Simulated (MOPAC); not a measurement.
# PM6-DH2X run of SiI4 (SMILES I[Si](I)(I)I)

What is the vertical ionisation energy of SiI4 at PM6-DH2X? 

The results are computed with MOPAC 23.2.5.

2 further runs of the same task are left out: 2 set aside as unsound or not needed.

## Step 1: The molecule

SiI4: 5 atoms, total charge 0, spin state singlet. SMILES: `I[Si](I)(I)I`. Geometry: optimised at PM6-DH2X.

Bond lengths: I1–Si2 2.405 Å, Si2–I3 2.405 Å, Si2–I4 2.405 Å, Si2–I5 2.405 Å. Angles: I1–Si2–I3 109.5°, I1–Si2–I4 109.5°, I1–Si2–I5 109.5°, I3–Si2–I4 109.5°, I3–Si2–I5 109.5°, I4–Si2–I5 109.5°.

## Step 2: Vibrational wavenumbers at PM6-DH2X

The input, run.mop:

```
PM6-DH2X FORCE THERMO(298,398,100) AUX(PRECISION=6) THREADS=1
I4Si charge 0

I -1.161388 1 0.015006 1 2.102568 1
Si 0.001985 1 -0.001777 1 -0.002171 1
I 2.038464 1 -1.261931 1 0.217857 1
I -1.390853 1 -1.015553 1 -1.680115 1
I 0.521805 1 2.255476 1 -0.648883 1
```

Run with:

```console
$ mopac run.mop
```

run.out, shortened:

```text
MOPAC v23.2.5
PM6-DH2X CALCULATION RESULTS
[...]
           Empirical Formula: I4 Si  =     5 atoms
      MOLECULAR POINT GROUP   :   Td
[...]
          *                 WARNING                   *
          *                                           *
[...]
          *              END OF WARNING               *
          *                                           *
[...]
 DIPOLE           X         Y         Z       TOTAL
 POINT-CHG.     0.000    -0.000     0.001     0.001
 HYBRID        -0.000     0.000    -0.000     0.000
 SUM            0.000    -0.000     0.000     0.001
          GRADIENT NORM =   0.01656
[...]
          ZERO POINT ENERGY       1.927 KCAL/MOL
[...]
 FREQUENCY            54.60         I 1 -- I 5         +15.8% ( 67.9%)     58.4%
[...]
 FREQUENCY            89.25         I 4 -- I 5         +16.7% ( 97.1%)     13.1%
[...]
 FREQUENCY           136.98         I 4 -- I 5         +12.8% ( 64.4%)    100.0%
[...]
 FREQUENCY           278.11         Si2 -- I 5         +26.1% ( 95.5%)     79.5%
[...]
   TEMP. (K)   PARTITION FUNCTION   H.O.F.    ENTHALPY  HEAT CAPACITY ENTROPY
                                   KCAL/MOL   CAL/MOLE    CAL/K/MOL  CAL/K/MOL
 298.00  VIB.     0.2224D+04                  3717.1680    16.8792    27.7892
         ROT.     0.5508D+06                   888.2803     2.9808    29.2499
         INT.     0.1225D+10                  4605.4483    19.8600    57.0391
         TRA.     0.1199D+29                  1480.4672     4.9680    44.7188
         TOT.                      -19.364    6085.9155    24.8280   101.7580
 298.00  VIB.     0.2224D+04                  3717.1680    16.8792    27.7892
         ROT.     0.5508D+06                   888.2803     2.9808    29.2499
[...]
           FORCE CONSTANT IN CARTESIAN COORDINATES (Millidynes/A)
    ATOM   CHEMICAL       X               Y               Z
   NUMBER   SYMBOL  FORCE CONSTANT  FORCE CONSTANT  FORCE CONSTANT
      1       I        1.043185        0.142701        0.142701
      2      Si        1.155951        1.155951        1.155951
      3       I        0.242723        0.943163        0.142701
      4       I        0.242767        0.342766        0.743054
      5       I        0.242775        0.342819        0.742993
[...]
 * JOB ENDED NORMALLY *
[...]
```

It took 0.14 s on 1 thread of Arm Neoverse V1, shared host.

## Step 3: The doublet cation: a single-point energy at PM6-DH2X

The input, job.mop:

```
pm6-dh2x doublet 1scf disp charge=1 aux(precision=6) threads=1
I4Si

I -1.161388 1 0.015006 1 2.102568 1
Si 0.001985 1 -0.001777 1 -0.002171 1
I 2.038464 1 -1.261931 1 0.217857 1
I -1.390853 1 -1.015553 1 -1.680115 1
I 0.521805 1 2.255476 1 -0.648883 1
```

Run with:

```console
$ mopac job.mop
```

job.out, shortened:

```text
MOPAC v23.2.5
PM6-DH2X CALCULATION RESULTS
[...]
           Empirical Formula: I4 Si  =     5 atoms
      MOLECULAR POINT GROUP   :   Td
[...]
          *                 WARNING                   *
          *                                           *
[...]
     SCF FIELD WAS ACHIEVED
[...]
                              SUM =        197.67090 KCAL/MOL = FINAL HEAT OF FORMATION
          TOTAL ENERGY            =      -1061.38747 EV
          ELECTRONIC ENERGY       =      -2514.14850 EV
          CORE-CORE REPULSION     =       1452.76103 EV
          COSMO AREA              =        192.14 SQUARE ANGSTROMS
          COSMO VOLUME            =        209.47 CUBIC ANGSTROMS
          IONIZATION POTENTIAL    =         13.557856 EV
          ALPHA SOMO LUMO (EV)    =        -13.558 -7.516
          BETA  SOMO LUMO (EV)    =        -13.582 -8.867
          NO. OF ALPHA ELECTRONS  =         16
          NO. OF BETA  ELECTRONS  =         15
          MOLECULAR WEIGHT        =        535.7035         POINT GROUP:  Td
[...]
                             CARTESIAN COORDINATES
   1    I       -1.161388000     0.015006000     2.102568000
   2   Si        0.001985000    -0.001777000    -0.002171000
   3    I        2.038464000    -1.261931000     0.217857000
   4    I       -1.390853000    -1.015553000    -1.680115000
   5    I        0.521805000     2.255476000    -0.648883000
           Empirical Formula: I4 Si  =     5 atoms
      MOLECULAR POINT GROUP   :   Td
[...]
              NET ATOMIC CHARGES AND DIPOLE CONTRIBUTIONS
  ATOM NO.   TYPE          CHARGE      No. of ELECS.   s-Pop       p-Pop       d-Pop
    1          I          -0.027806        7.0278     1.90197     5.12226     0.00358
    2         Si           0.686078        3.3139     1.15575     1.69774     0.46042
    3          I          -0.027806        7.0278     1.90197     5.12226     0.00358
    4          I           0.093170        6.9068     1.90159     5.00161     0.00363
    5          I           0.276365        6.7236     1.89643     4.82351     0.00369
 DIPOLE           X         Y         Z       TOTAL
 POINT-CHG.    -0.050     2.709    -1.920     3.320
 HYBRID         0.021     0.040     0.008     0.046
 SUM           -0.029     2.749    -1.912     3.348
[...]
                    (S**2)  =    0.824670
[...]
 * JOB ENDED NORMALLY *
[...]
```

Run time: 0.2 s. Hardware: 1 thread of Arm Neoverse V1, shared host.

## Step 4: What came out

Level: PM6-DH2X.

| quantity | value |
| --- | --- |
| run 2, PM6-DH2X: heat of formation | -19.4 kcal/mol |
| doublet cation: total energy | -39.00527 Eh |
| doublet cation: HOMO energy (over α and β) | -13.56 eV |
| doublet cation: LUMO energy (over α and β) | -8.87 eV |
| doublet cation: dispersion energy | -10.64 kJ/mol |
| doublet cation: heat of formation | 197.7 kcal/mol |
| doublet cation: ⟨S²⟩ | 0.825 |
| vertical ionisation energy (to the doublet cation) | 9.412 eV |

**Reading.** Removing an electron at fixed nuclei costs 9.41 eV (217 kcal/mol).
